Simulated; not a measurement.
# Si4Te: from a guess to a relaxed structure, part 2 of 2

Aim: relax a trial structure of Si4Te and see where it ends.

DFT PBE, scalar-relativistic, plane waves, PAW. The steps go on from the part before.

### Step 4. Full relaxation

The end of the coarse run is made exact in the group found at a tolerance of 0.06 Å and reduced to its primitive cell.

The input, input.yaml:

```yaml
crystal:
  lattice:
    - [5.0714056443, 0.0, 0.0]
    - [0.0, 5.0714056443, 0.0]
    - [0.0, 0.0, 5.0714056443]
  atoms:
    - { symbol: Si, position: [0.5, 0.0, 0.0] }
    - { symbol: Si, position: [0.0, 0.5, 0.0] }
    - { symbol: Si, position: [0.0, 0.0, 0.5] }
    - { symbol: Si, position: [0.5, 0.5, 0.5] }
    - { symbol: Te, position: [0.0, 0.0, 0.0] }
basis:
  ecutwfc: 420
kpoints:
  mp_grid: { grid: [8, 8, 8] }
hamiltonian:
  xc: pbe
scf:
  occupations: { method: gaussian, width: 0.1 }
output:
  forces: true
  stress: true
  eigenvalues: true
  write_density: true
  write_potential: true
  elf: true
  volumetric_format: npy
relax:
  adjacent_minimum: "off"
  f_tol: 0.01
  max_steps: 80
  cell: { stress_tol: 0.05 }
```

The run is started by

```console
dft run input.yaml --threads 1 --pin off --max-ram 2048MiB --backend cpu --events-out ev --progress --plain --runs-dir out
```

The program printed:

```text
Warning: RAYON_NUM_THREADS=1 ignored (pool sized by the plan → 1); use --threads N
Engine: dft, aarch64-unknown-linux-gnu
Pseudopotentials: kind: paw
Pseudopotential: Si, paw, valence charge 4, recommended cutoff 420 eV (normal), Si.paw
Pseudopotential: Te, paw, valence charge 16, recommended cutoff 420 eV (normal), Te.paw
Functional definition: PBE
  parameter kappa = 0.804
  parameter beta = 0.06672455060314922
  exchange = pbe_x(kappa = kappa, mu = beta*pi^2/3)
  correlation = pbe_c(beta = beta)
Crystal: 5 atoms, lattice volume = 130.432 Å³
Basis set: ecut = 420 eV, 2517 PW (Γ), exchange–correlation on 72×72×72 points (8 copies of the dense FFT grid, shifted against one another)
Bands: 21, of which v1, the nominal top of the filled ones, is band 16 counted from 1 (15 counted from 0)
Symmetry: 48 space group operations
Space group: Pm-3m (ITA 221), of the structure as read, at distance tolerance 5.1e-5 Å
k-points: 35 of 512
Non-local potential: Si, projectors of the file, l = 0: 2, l = 1: 2, l = 2: 2
Non-local potential: Te, projectors of the file, l = 0: 2, l = 1: 2, l = 2: 2, l = 3: 2
PAW form: soft (Blöchl's): semilocal exchange-correlation on the pseudo side does not see the compensation charge
PAW one-centre angular grid: Si, 110 points (default); XC on 64 Gauss nodes
PAW one-centre angular grid: Te, 590 points (default); XC on 64 Gauss nodes
Initial density: superposition of atomic densities (neutral atoms: chi_scale 0, normalization atom), corrected by the library's trained network
Initial wavefunctions: pseudopotential atomic-orbital guess
Functional: x = pbe(κ = 0.804, μ = 0.2195149727645171), c = pbe(β = 0.06672455060314922)
SCF iter   1: F=—  HF=-9514.999045 eV  |F-HF|=—  |Δ(HF+E_count)|=         —  Δρ=2.28e-3  dr2=8.58e-3  ethr=1.77e-3  ⟨swp⟩=6.9  Hψ=4220  notcnv=0
preconditioner: auto → Kerker (q_TF=auto, 2.159 Å⁻¹)  [metal: Δε(μ)=0.043 eV  Ē_g=6.584 eV  σ=0.100 eV  W_gap=0.24  n_scr=26 (ndim 8)  ℏωp=15.3 eV  f_vac=0.000  D(μ)=3.38/eV (n_scr^D=26)]
SCF iter   2: F=—  HF=-9514.999197 eV  |F-HF|=—  |Δ(HF+E_count)|=   1.52e-4  Δρ=1.48e-3  dr2=3.12e-3  ethr=2.68e-5  ⟨swp⟩=2.4  Hψ=1486  notcnv=0
SCF iter   3: F=—  HF=-9514.999606 eV  |F-HF|=—  |Δ(HF+E_count)|=   4.09e-4  Δρ=3.31e-4  dr2=1.51e-4  ethr=9.76e-6  ⟨swp⟩=2.2  Hψ=1161  notcnv=0  defer=1
SCF iter   4: F=—  HF=-9514.999562 eV  |F-HF|=—  |Δ(HF+E_count)|=   4.48e-5  Δρ=1.33e-4  dr2=2.94e-5  ethr=4.71e-7  ⟨swp⟩=2.1  Hψ=1201  notcnv=0  defer=1
SCF iter   5: F=—  HF=-9514.999586 eV  |F-HF|=—  |Δ(HF+E_count)|=   2.44e-5  Δρ=4.11e-5  dr2=3.33e-6  ethr=9.19e-8  ⟨swp⟩=2.0  Hψ=946  notcnv=0  defer=1
SCF iter   6: F=—  HF=-9514.999588 eV  |F-HF|=—  |Δ(HF+E_count)|=   1.37e-6  Δρ=9.69e-6  dr2=1.83e-7  ethr=1.04e-8  ⟨swp⟩=2.4  Hψ=1091  notcnv=0  defer=1
SCF iter   7: F=-9514.999588 eV  HF=-9514.999588 eV  |F-HF|=8.11e-10  |Δ(HF+E_count)|=   1.20e-7  Δρ=2.30e-6  dr2=1.30e-8  ethr=3.13e-10  ⟨swp⟩=11.5  Hψ=5267  notcnv=0
SCF 1 converged in 7 iterations: F = -9514.999588 eV  dr2 = 1.30e-8
relax step   1: F+E_penalty+E_count = -9514.99958762 eV  Δ(F+E_penalty+E_count) = +0.000e0 eV  max|allowed force component| = 1.611e-30 eV/Å  Δτ_max = 0.0000 Å  P = +1.970 GPa  Ω = 130.432 Å³  (7 SCF iters, dr2 threshold 1.00e-7 eV, accepted)
Crystal: 5 atoms, lattice volume = 135.548 Å³
Basis set: ecut = 420 eV, 2601 PW (Γ), exchange–correlation on 72×72×72 points (8 copies of the dense FFT grid, shifted against one another)
Initial density: handed on by an earlier stage of this run
Initial wavefunctions: those handed on with the density
iter 1 solved again at ethr=6.02e-6 eV; its pass at ethr=3.10e-3 eV (dr2=1.93e-3 eV) is discarded
SCF iter   1: F=—  HF=-9515.034906 eV  |F-HF|=—  |Δ(HF+E_count)|=         —  Δρ=1.26e-3  dr2=2.13e-3  ethr=6.02e-6  ⟨swp⟩=2.0  Hψ=4969  notcnv=0
preconditioner: auto → Kerker (q_TF=auto, 2.145 Å⁻¹)  [metal: Δε(μ)=0.001 eV  Ē_g=6.453 eV  σ=0.100 eV  W_gap=0.01  n_scr=26 (ndim 8)  ℏωp=15.0 eV  f_vac=0.000  D(μ)=3.47/eV (n_scr^D=26)]
SCF iter   2: F=—  HF=-9515.034547 eV  |F-HF|=—  |Δ(HF+E_count)|=   3.59e-4  Δρ=7.29e-4  dr2=5.76e-4  ethr=6.02e-6  ⟨swp⟩=1.3  Hψ=745  notcnv=0
SCF iter   3: F=—  HF=-9515.034458 eV  |F-HF|=—  |Δ(HF+E_count)|=   8.91e-5  Δρ=9.59e-5  dr2=9.94e-6  ethr=1.80e-6  ⟨swp⟩=2.6  Hψ=1092  notcnv=0
SCF iter   4: F=—  HF=-9515.034488 eV  |F-HF|=—  |Δ(HF+E_count)|=   2.98e-5  Δρ=1.40e-5  dr2=2.35e-7  ethr=1.56e-9  ⟨swp⟩=10.0  Hψ=6378  notcnv=0
SCF iter   5: F=-9515.034488 eV  HF=-9515.034488 eV  |F-HF|=5.78e-9  |Δ(HF+E_count)|=   1.60e-7  Δρ=3.22e-6  dr2=1.58e-8  ethr=7.35e-10  ⟨swp⟩=7.4  Hψ=5006  notcnv=0
SCF 2 converged in 5 iterations: F = -9515.034488 eV  dr2 = 1.58e-8
relax step   2: F+E_penalty+E_count = -9515.03448795 eV  Δ(F+E_penalty+E_count) = -3.490e-2 eV  max|allowed force component| = 7.297e-31 eV/Å  Δτ_max = 0.0000 Å  P = +0.291 GPa  Ω = 135.548 Å³  energy of the carried Pulay correction = -5.452e-4 eV  (5 SCF iters, dr2 threshold 5.00e-7 eV, accepted)
Crystal: 5 atoms, lattice volume = 136.475 Å³
Basis set: ecut = 420 eV, 2721 PW (Γ), exchange–correlation on 72×72×72 points (8 copies of the dense FFT grid, shifted against one another)
iter 1 solved again at ethr=2.19e-7 eV; its pass at ethr=3.10e-3 eV (dr2=7.00e-5 eV) is discarded
SCF iter   1: F=—  HF=-9515.035251 eV  |F-HF|=—  |Δ(HF+E_count)|=         —  Δρ=2.21e-4  dr2=7.81e-5  ethr=2.19e-7  ⟨swp⟩=3.1  Hψ=4862  notcnv=0
preconditioner: auto → Kerker (q_TF=auto, 2.142 Å⁻¹)  [metal: Δε(μ)=0.003 eV  Ē_g=6.428 eV  σ=0.100 eV  W_gap=0.02  n_scr=26 (ndim 8)  ℏωp=14.9 eV  f_vac=0.000  D(μ)=3.48/eV (n_scr^D=26)]
SCF iter   2: F=—  HF=-9515.035267 eV  |F-HF|=—  |Δ(HF+E_count)|=   1.61e-5  Δρ=1.22e-4  dr2=1.75e-5  ethr=2.19e-7  ⟨swp⟩=1.5  Hψ=752  notcnv=0
SCF iter   3: F=—  HF=-9515.035264 eV  |F-HF|=—  |Δ(HF+E_count)|=   3.07e-6  Δρ=2.23e-5  dr2=5.58e-7  ethr=5.46e-8  ⟨swp⟩=2.0  Hψ=1089  notcnv=0
SCF iter   4: F=-9515.035264 eV  HF=-9515.035264 eV  |F-HF|=2.27e-10  |Δ(HF+E_count)|=   1.13e-8  Δρ=2.61e-6  dr2=1.29e-8  ethr=6.61e-10  ⟨swp⟩=11.2  Hψ=5542  notcnv=0
SCF 3 converged in 4 iterations: F = -9515.035264 eV  dr2 = 1.29e-8
relax step   3: F+E_penalty+E_count = -9515.03526411 eV  Δ(F+E_penalty+E_count) = -7.762e-4 eV  max|allowed force component| = 6.344e-31 eV/Å  Δτ_max = 0.0000 Å  P = +0.012 GPa  Ω = 136.475 Å³  energy of the carried Pulay correction = -6.418e-4 eV  (4 SCF iters, dr2 threshold 2.11e-7 eV, accepted)
Initial wavefunctions: pseudopotential atomic-orbital guess (no wavefunctions were taken with the density)
iter 1 solved again at ethr=6.12e-7 eV; its pass at ethr=3.10e-3 eV (dr2=1.96e-4 eV) is discarded
SCF iter   1: F=—  HF=-9515.035559 eV  |F-HF|=—  |Δ(HF+E_count)|=         —  Δρ=1.61e-4  dr2=8.54e-7  ethr=6.12e-7  ⟨swp⟩=3.0  Hψ=6131  notcnv=0
preconditioner: auto → Kerker (q_TF=auto, 2.142 Å⁻¹)  [metal: Δε(μ)=0.005 eV  Ē_g=6.423 eV  σ=0.100 eV  W_gap=0.03  n_scr=26 (ndim 8)  ℏωp=14.9 eV  f_vac=0.000  D(μ)=3.49/eV (n_scr^D=26)]
SCF iter   2: F=—  HF=-9515.035869 eV  |F-HF|=—  |Δ(HF+E_count)|=   3.10e-4  Δρ=8.12e-5  dr2=2.14e-7  ethr=2.67e-9  ⟨swp⟩=2.5  Hψ=1327  notcnv=0
SCF iter   3: F=—  HF=-9515.035963 eV  |F-HF|=—  |Δ(HF+E_count)|=   9.39e-5  Δρ=8.80e-6  dr2=3.71e-9  ethr=6.70e-10  ⟨swp⟩=2.3  Hψ=1217  notcnv=0
SCF iter   4: F=—  HF=-9515.035964 eV  |F-HF|=—  |Δ(HF+E_count)|=   1.08e-6  Δρ=5.11e-7  dr2=2.40e-10  ethr=1.16e-11  ⟨swp⟩=2.7  Hψ=1118  notcnv=0
SCF iter   5: F=-9515.035964 eV  HF=-9515.035964 eV  |F-HF|=5.28e-11  |Δ(HF+E_count)|=   1.20e-9  Δρ=1.31e-7  dr2=2.88e-11  ethr=1.00e-12  ⟨swp⟩=7.5  Hψ=3875  notcnv=0
SCF 4 converged in 5 iterations: F = -9515.035964 eV  dr2 = 2.88e-11
relax step   4: F+E_penalty+E_count = -9515.03596391 eV  Δ(F+E_penalty+E_count) = -6.998e-4 eV  max|allowed force component| = 2.892e-31 eV/Å  Δτ_max = 0.0000 Å  P = +0.016 GPa  Ω = 136.475 Å³  stress off target by 1.58e-2 GPa  SCF on the basis re-selected at this cell (its energy is not comparable with the rows above)  (5 SCF iters)
basis re-selected at this cell: Δ(F+E_penalty+E_count) = -6.998e-4 eV, ΔP = +0.004 GPa vs the last step (what re-selecting the basis moved, of the pressure what is left beyond the Pulay correction that the steps carried, after the strain that the cell walked since its last selection, with what the two solves' SCF thresholds leave and, on support functions, any second-order correction that the steps lacked; it is no measure of the basis error at this ecutwfc). This SCF's stress stands 1.58e-2 GPa from its target on what of the cell is left free (relax.cell.stress_tol is 5.00e-2 GPa) and its largest allowed force component is 2.89e-31 eV/Å (relax.f_tol is 1.00e-2 eV/Å): within both
SCF converged after 5 iterations
Free energy (F): -9515.035964 eV
Harris-Foulkes:  -9515.035964 eV  (|F-HF|=5.28e-11)
Internal energy: -9515.018538 eV  (E = F + TS)
E sigma→0 (E₀):  -9515.027251 eV
Entropy (-TS):   -0.017426 eV (-3.485 meV/atom)
Fermi energy:    5.486018 eV
--- Per-component energies (eV) ---
  E_band       = -318.824041
  E_kinetic    = 324.026282
  E_local      = -2159.842011  (includes V_loc(G=0)·N_el)
  E_nonlocal   = -205.429876
  E_hartree    = 1194.657165
  E_xc         = -337.631117
  E_vxc        = -280.715375  (∫ρ·V_xc dr)
  E_paw        = -6709.661601  (= ΣΔE_a)
  E_vpaw       = -386.177361  (= ΣTr[D̂ρ^β])
  E_aug_tail   = -0.000107  (compensation charges beyond the density's cutoff)
  E_ewald      = -1621.137274
  E_smearing   = -0.017426  (= −TS)
  E_closure    = 0.000000  (closes the sum)
  Σ components = -9515.035964   (vs F -9515.035964, Δ=0.00e0)
--- Forces (eV/Å), atoms counted from 1 ---
  atom   1  Si    -0.00000000    -0.00000000    -0.00000000
  atom   2  Si    -0.00000000    -0.00000000     0.00000000
  atom   3  Si    -0.00000000     0.00000000     0.00000000
  atom   4  Si    -0.00000000     0.00000000     0.00000000
  atom   5  Te     0.00000000    -0.00000000     0.00000000
  max |Σ_I F_I| component: 3.53e-31 eV/Å
--- Stress (GPa, compression-positive) ---
        0.015799       0.000000       0.000000
        0.000000       0.015799       0.000000
        0.000000       0.000000       0.015799
  P = ⅓ Tr σ = 0.0158 GPa (0.158 kbar)
--- Band table (eV; the first three rows and the last of 35) ---
  k-point 0: bands = ["-32.6884", "-32.6884", "-32.6558", "-32.6558", "-32.6558", "-8.6241", "-1.5834", "-0.7879", "-0.7879", "-0.6594", "-0.6594", "-0.6594", "1.8509", "4.8928", "4.8928", "4.8928", "6.4242", "6.4242", "6.4242", "8.8552", "8.8552"]
  k-point 1: bands = ["-32.6884", "-32.6883", "-32.6558", "-32.6558", "-32.6558", "-8.5935", "-2.0237", "-1.2510", "-0.7741", "-0.6339", "-0.6339", "0.3478", "1.8138", "4.8064", "4.8064", "5.1085", "6.2178", "6.2576", "6.2576", "8.5582", "8.6633"]
  k-point 2: bands = ["-32.6884", "-32.6881", "-32.6558", "-32.6558", "-32.6558", "-8.5156", "-2.8282", "-1.1077", "-0.7401", "-0.5698", "-0.5698", "0.6471", "2.5180", "4.5388", "4.5388", "5.6353", "5.8150", "6.1343", "6.1343", "7.8577", "8.2259"]
  k-point 34: bands = ["-32.6875", "-32.6875", "-32.6558", "-32.6558", "-32.6558", "-7.9221", "-3.1320", "-3.1320", "-3.1320", "-0.8028", "2.2895", "2.2895", "2.2895", "6.0199", "6.0199", "6.0199", "6.0337", "6.0337", "8.3192", "8.3192", "8.3192"]
--- Relaxed structure (3 steps of the walk, 3 accepted, 1 SCFs on fresh bases) ---
  F+E_penalty+E_count = -9515.03596391 eV   max|allowed force component| = 2.892e-31 eV/Å   (the final SCF, on the basis selected at the relaxed cell)
  cell:  # Å, volume = 136.4754 Å³
    - [5.1485482622004275, 1.283953296258157e-33, -1.0271626370065257e-33]
    - [0.0, 5.1485482622004275, 0.0]
    - [-5.135813185032629e-34, 0.0, 5.1485482622004275]
  atoms:
    - { symbol: Si, position: [0.5, -2.769101934010703e-37, -4.7470318868894505e-37] }
    - { symbol: Si, position: [2.3735159434530848e-37, 0.5, -2.769101934020684e-37] }
    - { symbol: Si, position: [2.373515943449857e-37, 1.1867579717380555e-37, 0.5] }
    - { symbol: Si, position: [0.5, 0.5, 0.5] }
    - { symbol: Te, position: [2.3735159435272903e-37, -2.7691019340242816e-37, -7.911719811431134e-38] }
```

Run time: 28 s. Hardware: 1 thread of Arm Neoverse V2, shared host; peak memory 0.48 GiB.

The steps of the relaxation:

```
step  energy from step 1 (eV/cell)  largest force component (eV/Å)  pressure (GPa)  volume (Å³)
   1                        0.0000                          0.0000            1.97       130.43
   2                       -0.0349                          0.0000            0.29       135.55
   3                       -0.0357                          0.0000            0.01       136.48
   4                       -0.0364                          0.0000            0.02       136.48
```

Step 1 is the start. Step 4 repeats the geometry before it on a plane-wave basis chosen anew for that cell, so its energy need not be comparable with the rows above.

|  | before | after | change |
| --- | --- | --- | --- |
| a (Å) | 5.071 | 5.149 | +1.5 % |
| b (Å) | 5.071 | 5.149 | +1.5 % |
| c (Å) | 5.071 | 5.149 | +1.5 % |
| volume (Å³/atom) | 26.09 | 27.30 | +4.6 % |
| shortest distance (Å) | 2.536 | 2.574 | +1.5 % |
| space group (0.01 Å) | Pm-3m | Pm-3m | same |

The run keeps the 48 symmetry operations of the start, so it could not have lowered the symmetry.

Density in a lattice plane of the grid's cell (edges 5.15 and 5.15 Å, at 0.000 of the third edge), which holds Si and Te.

Ten even steps from '0' (0.03 e/Å³) to '9' (17.58 e/Å³):
```
763100000000000000000136
321000000000000000000012
000000000000000000000000
000000000000000000000000
000000000000000000000000
000000000000000000000000
000000000000000000000000
000000000000000000000000
000000000000000000000000
000000000000000000000000
000000000000000000000000
000000000000000000000000
000000000000000000000000
000000000000000000000000
000000000000000000000000
000000000000000000000000
000000000000000000000000
321000000000000000000012
763100000000000000000136
984100000000000000000148
```
Columns run along the first of these edges and rows up along the second, over one cell in 24 and 20 even steps from the bottom left corner. Atoms in the plane (fractional): Si at (0.50, 1.00), Si at (0.00, 0.50), Te at (0.00, 1.00).

ELF in the same plane.

Values, 12 rows by 12 columns:
```
0.07 0.24 0.49 0.61 0.75 0.63 0.57 0.63 0.75 0.61 0.49 0.24
0.47 0.49 0.47 0.39 0.57 0.77 0.81 0.77 0.57 0.39 0.47 0.49
0.67 0.61 0.39 0.20 0.27 0.56 0.68 0.56 0.27 0.20 0.39 0.61
0.80 0.75 0.57 0.27 0.14 0.20 0.27 0.20 0.14 0.27 0.57 0.75
0.53 0.63 0.77 0.56 0.20 0.09 0.08 0.09 0.20 0.56 0.77 0.63
0.80 0.57 0.81 0.68 0.27 0.08 0.06 0.08 0.27 0.68 0.81 0.57
0.53 0.63 0.77 0.56 0.20 0.09 0.08 0.09 0.20 0.56 0.77 0.63
0.80 0.75 0.57 0.27 0.14 0.20 0.27 0.20 0.14 0.27 0.57 0.75
0.67 0.61 0.39 0.20 0.27 0.56 0.68 0.56 0.27 0.20 0.39 0.61
0.47 0.49 0.47 0.39 0.57 0.77 0.81 0.77 0.57 0.39 0.47 0.49
0.07 0.24 0.49 0.61 0.75 0.63 0.57 0.63 0.75 0.61 0.49 0.24
0.38 0.07 0.47 0.67 0.80 0.53 0.80 0.53 0.80 0.67 0.47 0.07
```
Columns run along the first of these edges and rows up along the second, over one cell in 12 and 12 even steps from the bottom left corner. Atoms in the plane (fractional): Si at (0.50, 1.00), Si at (0.00, 0.50), Te at (0.00, 1.00).

Both are smooth fields of the valence electrons: close to the nuclei they are not physical.

Outside the cores ELF peaks at 0.86 in the shell around Si, 0.9 Å from Si; 0.83 beside Si, off the lines to its neighbours, 1.0 Å from Si.

### Step 5. A run with other settings

input.yaml, as its differences from that of step 4:

```diff
@@ -18,11 +18,9 @@
 scf:
-  occupations: { method: gaussian, width: 0.1 }
+  occupations: { method: tetrahedron_uncorrected }
+  algorithm: direct_min
+  n_extra_bands: 32
 output:
   forces: true
+  eigenvalues: true
   stress: true
-  eigenvalues: true
-  write_density: true
-  write_potential: true
-  elf: true
-  volumetric_format: npy
 relax:
```

The run is started by

```console
dft run input.yaml --threads 1 --pin off --max-ram 2048MiB --backend cpu --events-out ev --progress --plain --runs-dir out
```

The program printed:

```text
Error: inconsistent input (scf.algorithm, scf.occupations.method): direct minimisation with tetrahedron occupations — the free energy that is minimised is that of smeared or fixed occupations, and a tetrahedron fill has neither; use a smearing scheme or fixed occupations, or the default algorithm without scf.convergence.dm_fallback
```

Run time: 0.01 s. Hardware: 1 thread of Arm Neoverse V2, shared host; peak memory 0.05 GiB.

### Step 6. Diagnosis

Nothing was computed: the input was turned down at the start. The line that matters: «inconsistent input (scf.algorithm, scf.occupations.method): direct minimisation with tetrahedron occupations — the free energy that is minimised is that of smeared or fixed occupations, and a tetrahedron fill has neither ...»

The suspect setting: scf.occupations.method is tetrahedron_uncorrected; scf.algorithm is direct_min. Each setting is valid alone, but not together.


### Step 7. Outcome

This closing draws on all 2 parts. Changes of volume or cell count from the first structure of part 1.

```
                              quantity                                                                      value
symmetry at the end (tolerance 0.05 Å)                                                space group Pm-3m (No. 221)
                     conventional cell  a = 5.149 Å, b = 5.149 Å, c = 5.149 Å, α = 90.00°, β = 90.00°, γ = 90.00°
                                volume                                                              27.30 Å³/atom
              energy over the elements                                                              +1.63 eV/atom
                       gap on the mesh                                                               none (metal)
```

The space group Pm-3m (No. 221) is kept, and the volume per atom grows by 27.0 % from the first guess. The formation energy is positive, so the separate elements lie lower. No finished test with a distortion of lower symmetry is shown, so the end may be a saddle point. Spin-orbit coupling is left out for Te.
